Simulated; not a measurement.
# Cu2B3: a trial structure relaxed

Aim: relax Cu2B3 from this start, Ga3Ni2 type (P-3m1, No. 164), and see where it ends.

Method: DFT PBE, scalar-relativistic, plane waves, PAW.

### Step 1. The structure to begin with

The structure is trigonal, space group P-3m1 (No. 164). The conventional cell has a = 3.457 Å, b = 3.457 Å, c = 4.174 Å, α = 90.00°, β = 90.00°, γ = 120.00°. Around Cu (site symmetry 3m) lie 8 B at 2.03 to 2.23 Å and 3 Cu at 2.30 Å. B (site symmetry -3m) has 6 Cu at 2.08 Å as nearest neighbours. B (site symmetry 3m) has 5 Cu at 2.03 to 2.23 Å as nearest neighbours.

Coordinates:

```cif
data_structure
_symmetry_space_group_name_H-M 'P-3m1'
_symmetry_Int_Tables_number 164
_cell_length_a 3.4568
_cell_length_b 3.4568
_cell_length_c 4.1738
_cell_angle_alpha 90.000
_cell_angle_beta 90.000
_cell_angle_gamma 120.000
_cell_volume 43.19
loop_
_atom_site_label
_atom_site_type_symbol
_atom_site_symmetry_multiplicity
_atom_site_Wyckoff_symbol
_atom_site_fract_x
_atom_site_fract_y
_atom_site_fract_z
_atom_site_occupancy
Cu1 Cu 2 d 0.33333 0.66667 0.13800 1
B1 B 1 a 0.00000 0.00000 0.00000 1
B2 B 2 d 0.33333 0.66667 0.62500 1
```

### Step 2. A first look at the start

Contents of input.yaml:

```yaml
crystal:
  lattice:
    - [3.4568130659, 0.0, 0.0]
    - [-1.728406533, 2.9936879312, 0.0]
    - [0.0, 0.0, 4.1737829894]
  atoms:
    - { symbol: Cu, position: [0.3333333333, 0.6666666667, 0.138] }
    - { symbol: Cu, position: [0.6666666667, 0.3333333333, 0.862] }
    - { symbol: B, position: [0.0, 0.0, 0.0] }
    - { symbol: B, position: [0.3333333333, 0.6666666667, 0.625] }
    - { symbol: B, position: [0.6666666667, 0.3333333333, 0.375] }
basis:
  ecutwfc: 420
kpoints:
  mp_grid: { grid: [6, 6, 4] }
hamiltonian:
  xc: pbe
scf:
  occupations: { method: gaussian, width: 0.1 }
  lower_state_search: "off"
output:
  forces: true
  stress: true
  eigenvalues: true
```

Started as:

```sh
$ dft run input.yaml --threads 1 --pin off --max-ram 2560MiB --backend cpu --events-out ev --progress --plain --runs-dir out
```

Standard output (excerpt; [...] marks lines left out):

```text
[...]
SCF converged after 8 iterations
Free energy (F): -13713.107632 eV
[...]
E sigma→0 (E₀):  -13713.102119 eV
Entropy (-TS):   -0.011026 eV (-2.205 meV/atom)
Fermi energy:    15.572475 eV
[...]
--- Forces (eV/Å), atoms counted from 1 ---
  atom   1  Cu    -0.00000000    -0.00000000     2.40333094
  atom   2  Cu     0.00000000     0.00000000    -2.40333094
  atom   3  B     -0.00000000     0.00000000    -0.00000000
  atom   4  B      0.00000000     0.00000000    -0.74826005
  atom   5  B     -0.00000000     0.00000000     0.74826005
[...]
--- Stress (GPa, compression-positive) ---
       11.589691      -0.000000       0.000000
       -0.000000      11.589691       0.000000
        0.000000       0.000000      11.983879
  P = ⅓ Tr σ = 11.7211 GPa (117.211 kbar)
--- Band table (eV; the first three rows and the last of 24) ---
[...]
```

Wall time 1.7 s (1 thread of Arm Neoverse V2, shared host); peak memory 0.3 GiB.

Read-out: pressure 11.7 GPa, largest force 2.40 eV/Å, gap on this mesh none (metal). Stress or forces are large, so a loose relaxation on a coarse mesh comes first.

### Step 3. A loose first relaxation

Edit input.yaml of step 2 so:

```diff
@@ -24 +24,6 @@
   eigenvalues: true
+relax:
+  adjacent_minimum: "off"
+  f_tol: 0.04
+  max_steps: 70
+  cell: { stress_tol: 0.4 }
```

Started as:

```sh
$ dft run input.yaml --threads 1 --pin off --max-ram 2560MiB --backend cpu --events-out ev --progress --plain --runs-dir out
```

Standard output:

```text
Warning: RAYON_NUM_THREADS=1 ignored (pool sized by the plan → 1); use --threads N
Engine: dft, aarch64-unknown-linux-gnu
Pseudopotentials: kind: paw
Pseudopotential: Cu, paw, valence charge 19, recommended cutoff 420 eV (normal), Cu.paw
Pseudopotential: B, paw, valence charge 3, recommended cutoff 420 eV (normal), B.paw
Functional definition: PBE
  parameter kappa = 0.804
  parameter beta = 0.06672455060314922
  exchange = pbe_x(kappa = kappa, mu = beta*pi^2/3)
  correlation = pbe_c(beta = beta)
Crystal: 5 atoms, lattice volume = 43.193 Å³
Basis set: ecut = 420 eV, 823 PW (Γ), exchange–correlation on 48×48×60 points (8 copies of the dense FFT grid, shifted against one another)
Bands: 29, of which v1, the nominal top of the filled ones, is band 24 counted from 1 (23 counted from 0)
Symmetry: 12 space group operations
Space group: P-3m1 (ITA 164), of the structure as read, at distance tolerance 3.5e-5 Å
k-points: 24 of 144
Non-local potential: Cu, projectors of the file, l = 0: 3, l = 1: 2, l = 2: 3, l = 3: 1
Non-local potential: B, projectors of the file, l = 0: 2, l = 1: 2, l = 2: 1
PAW form: soft (Blöchl's): semilocal exchange-correlation on the pseudo side does not see the compensation charge
PAW one-centre angular grid: Cu, 590 points (default); XC on 64 Gauss nodes
PAW one-centre angular grid: B, 110 points (default); XC on 64 Gauss nodes
Initial density: superposition of atomic densities (neutral atoms: chi_scale 0, normalization atom), corrected by the library's trained network
Initial wavefunctions: pseudopotential atomic-orbital guess
Functional: x = pbe(κ = 0.804, μ = 0.2195149727645171), c = pbe(β = 0.06672455060314922)
SCF iter   1: F=—  HF=-13713.110565 eV  |F-HF|=—  |Δ(HF+E_count)|=         —  Δρ=6.53e-3  dr2=1.84e-2  ethr=1.77e-3  ⟨swp⟩=5.4  Hψ=2813  notcnv=0
preconditioner: auto → Kerker (q_TF=auto, 2.767 Å⁻¹)  [metal: Δε(μ)=0.038 eV  Ē_g=9.257 eV  σ=0.100 eV  W_gap=0.21  n_scr=20 (ndim 8)  ℏωp=31.5 eV  f_vac=0.006  D(μ)=2.13/eV (n_scr^D=20)]
SCF iter   2: F=—  HF=-13713.108919 eV  |F-HF|=—  |Δ(HF+E_count)|=   1.65e-3  Δρ=2.74e-3  dr2=5.40e-3  ethr=3.91e-5  ⟨swp⟩=1.5  Hψ=962  notcnv=0
SCF iter   3: F=—  HF=-13713.108066 eV  |F-HF|=—  |Δ(HF+E_count)|=   8.53e-4  Δρ=2.00e-3  dr2=2.17e-3  ethr=1.15e-5  ⟨swp⟩=2.5  Hψ=1006  notcnv=0
SCF iter   4: F=—  HF=-13713.107639 eV  |F-HF|=—  |Δ(HF+E_count)|=   4.27e-4  Δρ=5.02e-4  dr2=1.80e-4  ethr=4.62e-6  ⟨swp⟩=2.1  Hψ=892  notcnv=0  defer=3
SCF iter   5: F=—  HF=-13713.107624 eV  |F-HF|=—  |Δ(HF+E_count)|=   1.47e-5  Δρ=1.29e-4  dr2=9.40e-6  ethr=3.83e-7  ⟨swp⟩=2.0  Hψ=1010  notcnv=0  defer=3
SCF iter   6: F=—  HF=-13713.107631 eV  |F-HF|=—  |Δ(HF+E_count)|=   6.51e-6  Δρ=6.23e-5  dr2=2.19e-6  ethr=2.00e-8  ⟨swp⟩=2.0  Hψ=1025  notcnv=0  defer=3
SCF iter   7: F=—  HF=-13713.107632 eV  |F-HF|=—  |Δ(HF+E_count)|=   1.07e-6  Δρ=1.90e-5  dr2=1.81e-7  ethr=4.66e-9  ⟨swp⟩=2.0  Hψ=1047  notcnv=0  defer=3
SCF iter   8: F=-13713.107632 eV  HF=-13713.107632 eV  |F-HF|=5.42e-9  |Δ(HF+E_count)|=   9.27e-8  Δρ=4.54e-6  dr2=8.57e-9  ethr=2.13e-10  ⟨swp⟩=7.5  Hψ=2710  notcnv=0
SCF 1 converged in 8 iterations: F = -13713.107632 eV  dr2 = 8.57e-9
relax step   1: F+E_penalty+E_count = -13713.10763208 eV  Δ(F+E_penalty+E_count) = +0.000e0 eV  max|allowed force component| = 2.403e0 eV/Å  Δτ_max = 0.0000 Å  P = +11.721 GPa  Ω = 43.193 Å³  (8 SCF iters, dr2 threshold 1.00e-7 eV, accepted)
[... from here on, the SCF cycles and remarks between the steps are left out ...]
relax step   2: F+E_penalty+E_count = -13713.28303529 eV  Δ(F+E_penalty+E_count) = -1.754e-1 eV  max|allowed force component| = 1.765e0 eV/Å  Δτ_max = 0.0312 Å  P = +6.054 GPa  Ω = 43.984 Å³  energy of the carried Pulay correction = -1.211e-3 eV  (7 SCF iters, dr2 threshold 5.00e-7 eV, accepted)
relax step   3: F+E_penalty+E_count = -13713.54401357 eV  Δ(F+E_penalty+E_count) = -2.610e-1 eV  max|allowed force component| = 1.690e-1 eV/Å  Δτ_max = 0.1104 Å  P = -0.287 GPa  Ω = 44.854 Å³  energy of the carried Pulay correction = -2.518e-3 eV  (7 SCF iters, dr2 threshold 5.00e-7 eV, accepted)
relax step   4: F+E_penalty+E_count = -13713.56959548 eV  Δ(F+E_penalty+E_count) = -2.558e-2 eV  max|allowed force component| = 3.457e-1 eV/Å  Δτ_max = 0.0188 Å  P = -0.060 GPa  Ω = 44.736 Å³  energy of the carried Pulay correction = -2.342e-3 eV  (6 SCF iters, dr2 threshold 5.00e-7 eV, accepted)
relax step   5: F+E_penalty+E_count = -13713.57955809 eV  Δ(F+E_penalty+E_count) = -9.963e-3 eV  max|allowed force component| = 1.895e-1 eV/Å  Δτ_max = 0.0225 Å  P = +0.548 GPa  Ω = 44.620 Å³  energy of the carried Pulay correction = -2.169e-3 eV  (6 SCF iters, dr2 threshold 5.00e-7 eV, accepted)
relax step   6: F+E_penalty+E_count = -13713.58772320 eV  Δ(F+E_penalty+E_count) = -8.165e-3 eV  max|allowed force component| = 1.768e-1 eV/Å  Δτ_max = 0.0196 Å  P = +0.227 GPa  Ω = 44.706 Å³  energy of the carried Pulay correction = -2.296e-3 eV  (6 SCF iters, dr2 threshold 5.00e-7 eV, accepted)
relax step   7: F+E_penalty+E_count = -13713.60018285 eV  Δ(F+E_penalty+E_count) = -1.246e-2 eV  max|allowed force component| = 1.775e-1 eV/Å  Δτ_max = 0.0269 Å  P = +0.225 GPa  Ω = 44.756 Å³  energy of the carried Pulay correction = -2.371e-3 eV  (6 SCF iters, dr2 threshold 5.00e-7 eV, accepted)
relax step   8: F+E_penalty+E_count = -13713.75706523 eV  Δ(F+E_penalty+E_count) = -1.569e-1 eV  max|allowed force component| = 3.122e-1 eV/Å  Δτ_max = 0.1675 Å  P = +4.206 GPa  Ω = 45.031 Å³  energy of the carried Pulay correction = -2.779e-3 eV  (7 SCF iters, dr2 threshold 5.00e-7 eV, accepted)
relax step   9: F+E_penalty+E_count = -13713.92376445 eV  Δ(F+E_penalty+E_count) = -1.667e-1 eV  max|allowed force component| = 5.756e-1 eV/Å  Δτ_max = 0.0171 Å  P = +0.737 GPa  Ω = 45.455 Å³  energy of the carried Pulay correction = -3.404e-3 eV  (6 SCF iters, dr2 threshold 5.00e-7 eV, accepted)
relax step  10: F+E_penalty+E_count = -13714.13165435 eV  Δ(F+E_penalty+E_count) = -2.079e-1 eV  max|allowed force component| = 2.959e-1 eV/Å  Δτ_max = 0.0819 Å  P = +2.271 GPa  Ω = 45.431 Å³  energy of the carried Pulay correction = -3.369e-3 eV  (8 SCF iters, dr2 threshold 5.00e-7 eV, accepted)
relax step  11: F+E_penalty+E_count = -13714.24696799 eV  Δ(F+E_penalty+E_count) = -1.153e-1 eV  max|allowed force component| = 1.178e-1 eV/Å  Δτ_max = 0.0568 Å  P = +1.601 GPa  Ω = 45.432 Å³  energy of the carried Pulay correction = -3.370e-3 eV  (7 SCF iters, dr2 threshold 5.00e-7 eV, accepted)
relax step  12: F+E_penalty+E_count = -13714.21144762 eV  Δ(F+E_penalty+E_count) = +3.552e-2 eV  max|allowed force component| = 7.095e-1 eV/Å  Δτ_max = 0.0211 Å  P = -2.299 GPa  Ω = 45.969 Å³  energy of the carried Pulay correction = -4.153e-3 eV  (7 SCF iters, dr2 threshold 5.00e-7 eV, rejected (line search))
relax step  13: F+E_penalty+E_count = -13714.24855969 eV  Δ(F+E_penalty+E_count) = -1.592e-3 eV  max|allowed force component| = 2.299e-2 eV/Å  Δτ_max = 0.0028 Å  P = +0.162 GPa  Ω = 45.652 Å³  energy of the carried Pulay correction = -3.692e-3 eV  (9 SCF iters, accepted)
relax step  14: F+E_penalty+E_count = -13714.24864966 eV  Δ(F+E_penalty+E_count) = -8.997e-5 eV  max|allowed force component| = 7.753e-3 eV/Å  Δτ_max = 0.0009 Å  P = -0.057 GPa  Ω = 45.667 Å³  energy of the carried Pulay correction = -3.714e-3 eV  (6 SCF iters, dr2 threshold 5.00e-7 eV, accepted)
relax step  15: F+E_penalty+E_count = -13714.52718708 eV  Δ(F+E_penalty+E_count) = -2.785e-1 eV  max|allowed force component| = 1.332e-1 eV/Å  Δτ_max = 0.0000 Å  P = +6.965 GPa  Ω = 45.667 Å³  stress off target by 1.93e1 GPa  SCF on the basis re-selected at this cell (its energy is not comparable with the rows above)  (8 SCF iters)
relax step  16: F+E_penalty+E_count = -13714.64804484 eV  Δ(F+E_penalty+E_count) = -1.209e-1 eV  max|allowed force component| = 9.781e-2 eV/Å  Δτ_max = 0.0229 Å  P = +3.970 GPa  Ω = 46.601 Å³  energy of the carried Pulay correction = -1.287e-3 eV  (6 SCF iters, dr2 threshold 5.00e-7 eV, accepted)
relax step  17: F+E_penalty+E_count = -13714.75479697 eV  Δ(F+E_penalty+E_count) = -1.068e-1 eV  max|allowed force component| = 8.179e-2 eV/Å  Δτ_max = 0.0179 Å  P = +1.129 GPa  Ω = 47.524 Å³  energy of the carried Pulay correction = -2.804e-3 eV  (7 SCF iters, dr2 threshold 5.00e-7 eV, accepted)
relax step  18: F+E_penalty+E_count = -13714.85129727 eV  Δ(F+E_penalty+E_count) = -9.650e-2 eV  max|allowed force component| = 1.311e-1 eV/Å  Δτ_max = 0.0173 Å  P = +0.930 GPa  Ω = 47.576 Å³  energy of the carried Pulay correction = -2.952e-3 eV  (7 SCF iters, dr2 threshold 5.00e-7 eV, accepted)
relax step  19: F+E_penalty+E_count = -13714.93960385 eV  Δ(F+E_penalty+E_count) = -8.831e-2 eV  max|allowed force component| = 1.355e-1 eV/Å  Δτ_max = 0.0225 Å  P = +0.763 GPa  Ω = 47.432 Å³  energy of the carried Pulay correction = -2.763e-3 eV  (6 SCF iters, dr2 threshold 5.00e-7 eV, accepted)
relax step  20: F+E_penalty+E_count = -13714.97482248 eV  Δ(F+E_penalty+E_count) = -3.522e-2 eV  max|allowed force component| = 1.024e-1 eV/Å  Δτ_max = 0.0326 Å  P = -1.043 GPa  Ω = 47.354 Å³  energy of the carried Pulay correction = -2.683e-3 eV  (7 SCF iters, dr2 threshold 5.00e-7 eV, accepted)
relax step  21: F+E_penalty+E_count = -13714.99037618 eV  Δ(F+E_penalty+E_count) = -1.555e-2 eV  max|allowed force component| = 1.430e-1 eV/Å  Δτ_max = 0.0491 Å  P = +0.933 GPa  Ω = 45.932 Å³  energy of the carried Pulay correction = -6.561e-4 eV  (7 SCF iters, dr2 threshold 5.00e-7 eV, accepted)
relax step  22: F+E_penalty+E_count = -13714.99969270 eV  Δ(F+E_penalty+E_count) = -9.317e-3 eV  max|allowed force component| = 6.876e-2 eV/Å  Δτ_max = 0.0141 Å  P = -0.425 GPa  Ω = 46.479 Å³  energy of the carried Pulay correction = -1.367e-3 eV  (7 SCF iters, dr2 threshold 5.00e-7 eV, accepted)
relax step  23: F+E_penalty+E_count = -13715.00038925 eV  Δ(F+E_penalty+E_count) = -6.965e-4 eV  max|allowed force component| = 1.477e-2 eV/Å  Δτ_max = 0.0037 Å  P = +0.056 GPa  Ω = 46.349 Å³  energy of the carried Pulay correction = -1.189e-3 eV  (6 SCF iters, dr2 threshold 5.00e-7 eV, accepted)
relax step  24: F+E_penalty+E_count = -13715.07304417 eV  Δ(F+E_penalty+E_count) = -7.265e-2 eV  max|allowed force component| = 4.410e-3 eV/Å  Δτ_max = 0.0000 Å  P = +2.121 GPa  Ω = 46.349 Å³  stress off target by 5.85e0 GPa  SCF on the basis re-selected at this cell (its energy is not comparable with the rows above)  (7 SCF iters)
relax step  25: F+E_penalty+E_count = -13715.09874037 eV  Δ(F+E_penalty+E_count) = -2.570e-2 eV  max|allowed force component| = 1.197e-1 eV/Å  Δτ_max = 0.0051 Å  P = +0.278 GPa  Ω = 46.793 Å³  energy of the carried Pulay correction = -6.063e-4 eV  (6 SCF iters, dr2 threshold 5.00e-7 eV, accepted)
relax step  26: F+E_penalty+E_count = -13715.10994219 eV  Δ(F+E_penalty+E_count) = -1.120e-2 eV  max|allowed force component| = 1.020e-1 eV/Å  Δτ_max = 0.0252 Å  P = -0.433 GPa  Ω = 46.768 Å³  energy of the carried Pulay correction = -5.369e-4 eV  (7 SCF iters, dr2 threshold 5.00e-7 eV, accepted)
relax step  27: F+E_penalty+E_count = -13715.10988922 eV  Δ(F+E_penalty+E_count) = +5.297e-5 eV  max|allowed force component| = 3.779e-2 eV/Å  Δτ_max = 0.0020 Å  P = +0.896 GPa  Ω = 46.336 Å³  energy of the carried Pulay correction = +1.076e-4 eV  (6 SCF iters, dr2 threshold 5.00e-7 eV, rejected (line search))
relax step  28: F+E_penalty+E_count = -13715.11193077 eV  Δ(F+E_penalty+E_count) = -1.989e-3 eV  max|allowed force component| = 5.518e-3 eV/Å  Δτ_max = 0.0035 Å  P = -0.040 GPa  Ω = 46.610 Å³  energy of the carried Pulay correction = -2.962e-4 eV  (7 SCF iters, accepted)
relax step  29: F+E_penalty+E_count = -13715.11303222 eV  Δ(F+E_penalty+E_count) = -1.101e-3 eV  max|allowed force component| = 5.082e-3 eV/Å  Δτ_max = 0.0000 Å  P = -0.044 GPa  Ω = 46.610 Å³  stress off target by 7.89e-2 GPa  SCF on the basis re-selected at this cell (its energy is not comparable with the rows above)  (6 SCF iters)
basis re-selected at this cell: Δ(F+E_penalty+E_count) = -1.101e-3 eV, ΔP = -0.004 GPa vs the last step (what re-selecting the basis moved, of the pressure what is left beyond the Pulay correction that the steps carried, after the strain that the cell walked since its last selection, with what the two solves' SCF thresholds leave and, on support functions, any second-order correction that the steps lacked; it is no measure of the basis error at this ecutwfc). This SCF's stress stands 7.89e-2 GPa from its target on what of the cell is left free (relax.cell.stress_tol is 4.00e-1 GPa) and its largest allowed force component is 5.08e-3 eV/Å (relax.f_tol is 4.00e-2 eV/Å): within both
SCF converged after 6 iterations
Free energy (F): -13715.113032 eV
Harris-Foulkes:  -13715.113032 eV  (|F-HF|=9.46e-11)
Internal energy: -13715.106928 eV  (E = F + TS)
E sigma→0 (E₀):  -13715.109980 eV
Entropy (-TS):   -0.006104 eV (-1.221 meV/atom)
Fermi energy:    12.840810 eV
--- Per-component energies (eV) ---
  E_band       = -832.093793
  E_kinetic    = 737.433946
  E_local      = -9913.214149  (includes V_loc(G=0)·N_el)
  E_nonlocal   = 807.187102
  E_hartree    = 4387.809448
  E_xc         = -274.350921
  E_vxc        = -344.110417  (∫ρ·V_xc dr)
  E_paw        = -3552.546222  (= ΣΔE_a)
  E_vpaw       = -895.008639  (= ΣTr[D̂ρ^β])
  E_aug_tail   = 0.000517  (compensation charges beyond the density's cutoff)
  E_ewald      = -5907.426650
  E_smearing   = -0.006104  (= −TS)
  E_closure    = -0.000000  (closes the sum)
  Σ components = -13715.113032   (vs F -13715.113032, Δ=0.00e0)
--- Forces (eV/Å), atoms counted from 1 ---
  atom   1  Cu    -0.00000000     0.00000000    -0.00508216
  atom   2  Cu     0.00000000    -0.00000000     0.00508216
  atom   3  B      0.00000000     0.00000000     0.00000000
  atom   4  B     -0.00000000     0.00000000    -0.00429289
  atom   5  B      0.00000000    -0.00000000     0.00429289
  max |Σ_I F_I| component: 3.70e-17 eV/Å
--- Stress (GPa, compression-positive) ---
       -0.078927       0.000000      -0.000000
        0.000000      -0.078927       0.000000
       -0.000000       0.000000       0.025776
  P = ⅓ Tr σ = -0.0440 GPa (-0.440 kbar)
--- Band table (eV; the first three rows and the last of 24) ---
  k-point 0: bands = ["-100.5802", "-100.5800", "-58.0051", "-58.0028", "-57.8916", "-57.8916", "-57.8915", "-57.8915", "-0.1470", "2.5938", "4.6483", "8.2758", "8.4279", "9.0664", "9.0664", "9.2311", "9.2311", "9.4871", "9.4871", "9.6523", "9.6523", "11.8270", "14.6662", "14.6662", "15.9981", "18.5224", "18.5224", "21.8668", "21.8668"]
[... 3 lines left out ...]
--- Relaxed structure (26 steps of the walk, 24 accepted, 3 SCFs on fresh bases) ---
  F+E_penalty+E_count = -13715.11303222 eV   max|allowed force component| = 5.082e-3 eV/Å   (the final SCF, on the basis selected at the relaxed cell)
  cell:  # Å, volume = 46.6102 Å³
    - [2.8331343316463933, 2.365917666049624e-11, -2.7829818472742735e-33]
    - [-1.416567165843686, 2.453566303527794, -1.9669472175369876e-33]
    - [-2.1268500239188715e-32, -2.541981937811026e-32, 6.705264225534539]
  atoms:
    - { symbol: Cu, position: [0.33333333333333326, 0.6666666666666667, 0.21424568766625632] }
    - { symbol: Cu, position: [0.6666666666666665, 0.33333333333333337, 0.7857543123337438] }
    - { symbol: B, position: [-3.2850034971870067e-34, 4.294229283204312e-34, 9.98146491649399e-19] }
    - { symbol: B, position: [0.33333333333333326, 0.6666666666666667, 0.5295364368113834] }
    - { symbol: B, position: [0.6666666666666665, 0.33333333333333337, 0.4704635631886167] }
```

It took 53 s on 1 thread of Arm Neoverse V2, shared host; peak memory 0.33 GiB.

Step by step:

```
step  energy from step 1 (eV/cell)  largest force component (eV/Å)  pressure (GPa)  volume (Å³)
   1                        0.0000                          2.4033           11.72        43.19
   2                       -0.1754                          1.7650            6.05        43.98
   3                       -0.4364                          0.1690           -0.29        44.85
   4                       -0.4620                          0.3457           -0.06        44.74
   5                       -0.4719                          0.1895            0.55        44.62
   6                       -0.4801                          0.1768            0.23        44.71
   7                       -0.4926                          0.1775            0.23        44.76
   8                       -0.6494                          0.3122            4.21        45.03
   9                       -0.8161                          0.5756            0.74        45.45
  10                       -1.0240                          0.2959            2.27        45.43
  11                       -1.1393                          0.1178            1.60        45.43
  12                       -1.1038                          0.7095           -2.30        45.97
  13                       -1.1409                          0.0230            0.16        45.65
  14                       -1.1410                          0.0078           -0.06        45.67
  15                       -1.4196                          0.1332            6.97        45.67
  16                       -1.5404                          0.0978            3.97        46.60
  17                       -1.6472                          0.0818            1.13        47.52
  18                       -1.7437                          0.1311            0.93        47.58
  19                       -1.8320                          0.1355            0.76        47.43
  20                       -1.8672                          0.1024           -1.04        47.35
  21                       -1.8827                          0.1430            0.93        45.93
  22                       -1.8921                          0.0688           -0.42        46.48
  23                       -1.8928                          0.0148            0.06        46.35
  24                       -1.9654                          0.0044            2.12        46.35
  25                       -1.9911                          0.1197            0.28        46.79
  26                       -2.0023                          0.1020           -0.43        46.77
  27                       -2.0023                          0.0378            0.90        46.34
  28                       -2.0043                          0.0055           -0.04        46.61
  29                       -2.0054                          0.0051           -0.04        46.61
```

Step 1 is the start. Steps 15, 24, 29 each repeat the geometry before them on a plane-wave basis chosen anew, so the energy can jump there without any move. Steps 12, 27 were tried and not accepted.

|  | before | after | change |
| --- | --- | --- | --- |
| a (Å) | 3.457 | 2.833 | -18.0 % |
| b (Å) | 3.457 | 2.833 | -18.0 % |
| c (Å) | 4.174 | 6.705 | +60.7 % |
| volume (Å³/atom) | 8.64 | 9.32 | +7.9 % |
| shortest distance (Å) | 2.033 | 1.683 | -17.2 % |
| space group (0.01 Å) | P-3m1 | P-3m1 | same |

Forces and stress were held to the start's 12 operations: a distortion of lower symmetry was not tested.

(Continued in part 2 of 2.)
